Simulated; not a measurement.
# N on a two-dimensional sheet of Nb₂N of the M2X type: a line through a two-coordinate scan

Aim: follow the energy of N on a two-dimensional sheet of Nb₂N of the M2X type (3 atoms of substrate and one adsorbate in a 1 × 1 cell) along one coordinate, height of N4 above the plane of Nb1, with the other held at position of N4 along the long diagonal of the hexagonal surface cell, from above Nb1 = 1.2 Å.

Computed with an electronic-structure code (DFT PBE+D3(BJ), scalar-relativistic, plane waves, PAW, unless a step's input says otherwise).

30 further runs of the same task are left out: 1 that didn't finish, 29 set aside as unsound or not needed.

### Step 1. The structure to begin with

It takes space group Cm (No. 8, monoclinic). The conventional cell has a = 5.395 Å, b = 3.115 Å, c = 19.264 Å, α = 90.00°, β = 90.00°, γ = 90.00°. Nb (site symmetry m) is surrounded by 4 N at 1.87 to 2.13 Å. Nb (site symmetry m) has 3 N at 2.13 Å as nearest neighbours. N (site symmetry m) has 6 Nb at 2.13 Å as nearest neighbours. N (site symmetry m) is surrounded by 1 Nb at 1.87 Å.

Coordinates:

```cif
data_structure
_symmetry_space_group_name_H-M 'Cm'
_symmetry_Int_Tables_number 8
_cell_length_a 5.3953
_cell_length_b 3.1150
_cell_length_c 19.2645
_cell_angle_alpha 90.000
_cell_angle_beta 90.000
_cell_angle_gamma 90.000
_cell_volume 323.76
loop_
_atom_site_label
_atom_site_type_symbol
_atom_site_symmetry_multiplicity
_atom_site_Wyckoff_symbol
_atom_site_fract_x
_atom_site_fract_y
_atom_site_fract_z
_atom_site_occupancy
Nb1 Nb 2 a 0.83333 0.50000 0.32518 1
Nb2 Nb 2 a 0.16667 0.50000 0.20764 1
N1 N 2 a 0.00000 0.00000 0.26641 1
N2 N 2 a 0.05556 0.50000 0.39941 1
```

This is the geometry of the first run shown, built on a cell relaxed beforehand with the same method.

### Step 2. Plan of the line

Atoms count from 1 in the order of the input.

N is moved along a line over the surface and along the normal, above a rigid substrate.

First coordinate, position of N4 along the long diagonal of the hexagonal surface cell, from above Nb1: 9 values from 0.0 to 4.8 Å, periodic. Second coordinate, height of N4 above the plane of Nb1: 8 values from 1.07 to 4.11 Å.

Nothing else is relaxed. Points are written as (first, second).

### Step 3. Point (1.2 Å, 1.43 Å)

A dipole layer in the vacuum cancels the field that periodic copies would set up if the slab's two faces differ.

input.yaml

```yaml
crystal:
  lattice:
    - [3.1149508386, 0.0, 0.0]
    - [-1.5574754193, 2.6976265578, 0.0]
    - [0.0, 0.0, 19.2644701029]
  atoms:
    - { symbol: Nb, position: [0.3333333333, 0.6666666667, 0.3251825806] }
    - { symbol: Nb, position: [0.6666666667, 0.3333333333, 0.207636129] }
    - { symbol: "N", position: [0.0, 0.0, 0.2664093548] }
    - { symbol: "N", position: [0.5555555556, 0.4444444444, 0.3994124968], spin: 3.0 }
basis:
  ecutwfc: 420
kpoints:
  mp_grid: { grid: [9, 9, 1] }
hamiltonian:
  xc: pbe
  pseudopotentials: { kind: paw, paw: { folder: soft_1 } }
  dispersion: d3bj
scf:
  occupations: { method: gaussian, width: 0.1 }
output:
  forces: true
  eigenvalues: true
  populations: true
magnetization:
  spin_polarized: true
efield:
  axis: 3
  dipole_correction: true
  ramp_width: 0.04
```

The run is started by

```sh
dft run input.yaml --threads 1 --pin off --max-ram 3072MiB --backend cpu --events-out ev --progress --plain --runs-dir out
```

Standard output, cut to the lines that bear on the results:

```text
Warning: RAYON_NUM_THREADS=1 ignored (pool sized by the plan → 1); use --threads N
[...]
Pseudopotentials: kind: paw
Pseudopotential: Nb, paw, valence charge 13, recommended cutoff 420 eV (normal), <dir>
Pseudopotential: N, paw, valence charge 5, recommended cutoff 420 eV (normal), <dir>
Functional definition: PBE
[...]
Crystal: 4 atoms, lattice volume = 161.879 Å³
Basis set: ecut = 420 eV, 3161 PW (Γ), exchange–correlation on 48×48×270 points (8 copies of the dense FFT grid, shifted against one another)
Bands: 24, of which v1, the nominal top of the filled ones, is band 18 counted from 1 (17 counted from 0)
Symmetry: 2 space group operations
k-points: 25 of 81 (time reversal used)
[...]
Starting moments: Σ|m| = 3 μB on 1 of 4 sites
[...]
WARN: the starting moments were not kept: the SCF closed with an absolute magnetisation of 2.3e-5 μB, where they sum to 3 μB in size (1 site). That is at most 0.1 of that sum. Measured as dr2_m measures the in/out step, that magnetisation stands 6.2e-11 eV from none, at or under the [...]
Free energy (F): -9873.250373 eV
[...]
E sigma→0 (E₀):  -9873.246579 eV
Entropy (-TS):   -0.007587 eV (-1.897 meV/atom)
Fermi energy:    0.364492 eV
Dipole field:    D = -0.179650 V/Å  (p = -0.160715 e·Å, saw-weighted, corrected)
Work function:   Φ+ = 8.1393 eV   Φ− = 4.6784 eV
Levels:          The Fermi level and band energies are counted from a zero that moves with the ramp; work functions are not
[...]
--- Forces (eV/Å), atoms counted from 1 ---
  atom   1  Nb     0.04304724    -0.02485334     5.10102920
  atom   2  Nb    -0.49895979     0.28807457    -2.11362211
  atom   3  N     -0.90491426     0.52245249    -1.09121798
  atom   4  N      1.36082253    -0.78567125    -1.89618607
[...]
--- Band table (eV; the first three rows and the last of 50) ---
[... band rows left out ...]
[...]
--- Löwdin populations: 4 sites ---
  site symbol       q [e]    m [muB]
     0     Nb     12.2438     0.0000
     1     Nb     12.6542    -0.0000
     2      N      5.5331    -0.0000
     3      N      5.3528     0.0000
  spilling = 0.006000 (of n_electrons = 36.000000)
```

Wall time 61 s (1 thread of Arm Neoverse N1, shared host); peak memory 0.45 GiB.

Read from this run: work function 8.14 eV (top face), 4.68 eV (bottom face); gap on the mesh 0.05 eV, too small against the smearing to count; dipole along +c -0.161 e·Å per cell.

### Step 4. The run at (1.2 Å, 1.79 Å)

Changes to input.yaml since step 3:

```diff
@@ -9,3 +9,3 @@
     - { symbol: "N", position: [0.0, 0.0, 0.2664093548] }
-    - { symbol: "N", position: [0.5555555556, 0.4444444444, 0.3994124968], spin: 3.0 }
+    - { symbol: "N", position: [0.5555555556, 0.4444444444, 0.4180997484], spin: 3.0 }
 basis:
```

The run is started by

```sh
dft run input.yaml --threads 1 --pin off --max-ram 3072MiB --backend cpu --events-out ev --progress --plain --runs-dir out
```

Standard output:

```text
[... 48 lines left out ...]
SCF 1 converged in 19 iterations: F = -9871.955047 eV  dr2 = 3.16e-10
SCF converged after 19 iterations
Magnetization: 0.0201 μB (18.0101 up, 17.9899 down)
Absolute magnetization: 0.0362 μB (∫|ρ↑−ρ↓|, with the PAW one-centre terms)
Spin contamination: 0.0003 ħ² per cell (⟨S²⟩ above its minimum at these occupations)
Per-site moments (μB) at R_I (Å): [(-0.00337118331574144, 0.8766243682555641), (0.0010152638097979058, 0.876624368255564), (0.0004164784641934141, 0.876624368255564), (0.020517491934258607, 0.8887024536139176)]
Free energy (F): -9871.955047 eV
Harris-Foulkes:  -9871.955047 eV  (|F-HF|=3.71e-10)
Internal energy: -9871.944366 eV  (E = F + TS)
E sigma→0 (E₀):  -9871.949707 eV
Entropy (-TS):   -0.010682 eV (-2.670 meV/atom)
Fermi energy:    0.513320 eV
Dipole field:    D = -0.183257 V/Å  (p = -0.163942 e·Å, saw-weighted, corrected)
Work function:   Φ+ = 8.0691 eV   Φ− = 4.5388 eV
Levels:          The Fermi level and band energies are counted from a zero that moves with the ramp; work functions are not
--- Per-component energies (eV) ---
  E_band       = -694.240296
  E_kinetic    = 992.158976
  E_local      = -26034.366254  (includes V_loc(G=0)·N_el)
  E_nonlocal   = 259.605109
  E_hartree    = 12455.534870
  E_xc         = -446.634420
  E_vxc        = -546.954692  (∫ρ·V_xc dr)
  E_paw        = -6417.867962  (= ΣΔE_a)
  E_vpaw       = -272.558375  (= ΣTr[D̂ρ^β])
  E_aug_tail   = 0.001664  (compensation charges beyond the density's cutoff)
  E_efield     = 0.015022  (sawtooth field / dipole correction)
  E_vefield    = -3.196905  (∫n·V_field dr)
  E_ewald      = 9320.784188
  E_disp       = -1.175559  (pairwise vdW)
  E_smearing   = -0.010682  (= −TS)
  E_closure    = 0.000000  (closes the sum)
  Σ components = -9871.955047   (vs F -9871.955047, Δ=0.00e0)
--- Forces (eV/Å), atoms counted from 1 ---
  atom   1  Nb     0.94031973    -0.54289385     6.23508771
  atom   2  Nb    -0.24380784     0.14076252    -1.24659955
  atom   3  N     -0.46732150     0.26980819    -0.44458918
  atom   4  N     -0.22919053     0.13232322    -4.54391413
  max |Σ_I F_I| component: 1.51e-5 eV/Å
--- Band table (eV; the first three rows and the last of 50) ---
  k-point 0 ↑: bands = ["-55.0709", "-54.8858", "-31.6573", "-30.8732", "-30.8647", "-30.7229", "-30.6513", "-30.6499", "-16.0154", "-11.9596", "-7.2276", "-6.0236", "-6.0225", "-1.3521", "-0.6664", "-0.5982", "-0.4195", "-0.2415", "0.9547", "1.1919", "1.6467", "1.7152", "2.3917", "3.0373"]
  k-point 1 ↑: bands = ["-55.0571", "-54.8797", "-31.6385", "-30.9739", "-30.8922", "-30.7623", "-30.6821", "-30.6566", "-15.9538", "-11.8984", "-6.9737", "-6.1878", "-5.9620", "-1.3554", "-1.1082", "-0.7004", "-0.2815", "-0.1520", "0.6312", "0.9879", "1.5820", "2.0986", "2.8903", "3.0218"]
  k-point 2 ↑: bands = ["-55.0213", "-54.8651", "-31.6095", "-31.1990", "-30.9612", "-30.9059", "-30.7101", "-30.6798", "-15.8376", "-11.7224", "-6.6303", "-6.2121", "-5.8467", "-2.2167", "-1.4307", "-0.7337", "-0.2670", "0.3168", "0.5922", "1.0797", "1.8214", "2.1594", "2.9717", "3.5435"]
  k-point 24 ↓: bands = ["-54.9506", "-54.8424", "-31.7675", "-31.4863", "-31.0946", "-31.0319", "-30.7656", "-30.7501", "-15.7612", "-11.3244", "-6.9635", "-5.7734", "-5.4954", "-3.1101", "-1.8151", "-0.8826", "0.2669", "0.3589", "1.7745", "2.2932", "2.4045", "3.2848", "3.6602", "4.0998"]
--- Löwdin populations: 4 sites ---
  site symbol       q [e]    m [muB]
     0     Nb     12.3222    -0.0074
     1     Nb     12.6510     0.0013
     2      N      5.5138     0.0006
     3      N      5.3005     0.0255
  spilling = 0.005904 (of n_electrons = 36.000000)
```

Wall time 76 s (1 thread of Arm Neoverse N1, shared host); peak memory 0.46 GiB.

Read from this run: work function 8.07 eV (top face), 4.54 eV (bottom face); gap on the mesh 0.05 eV, too small against the smearing to count; dipole along +c -0.164 e·Å per cell.

(Part 1 of 4 ends here.)
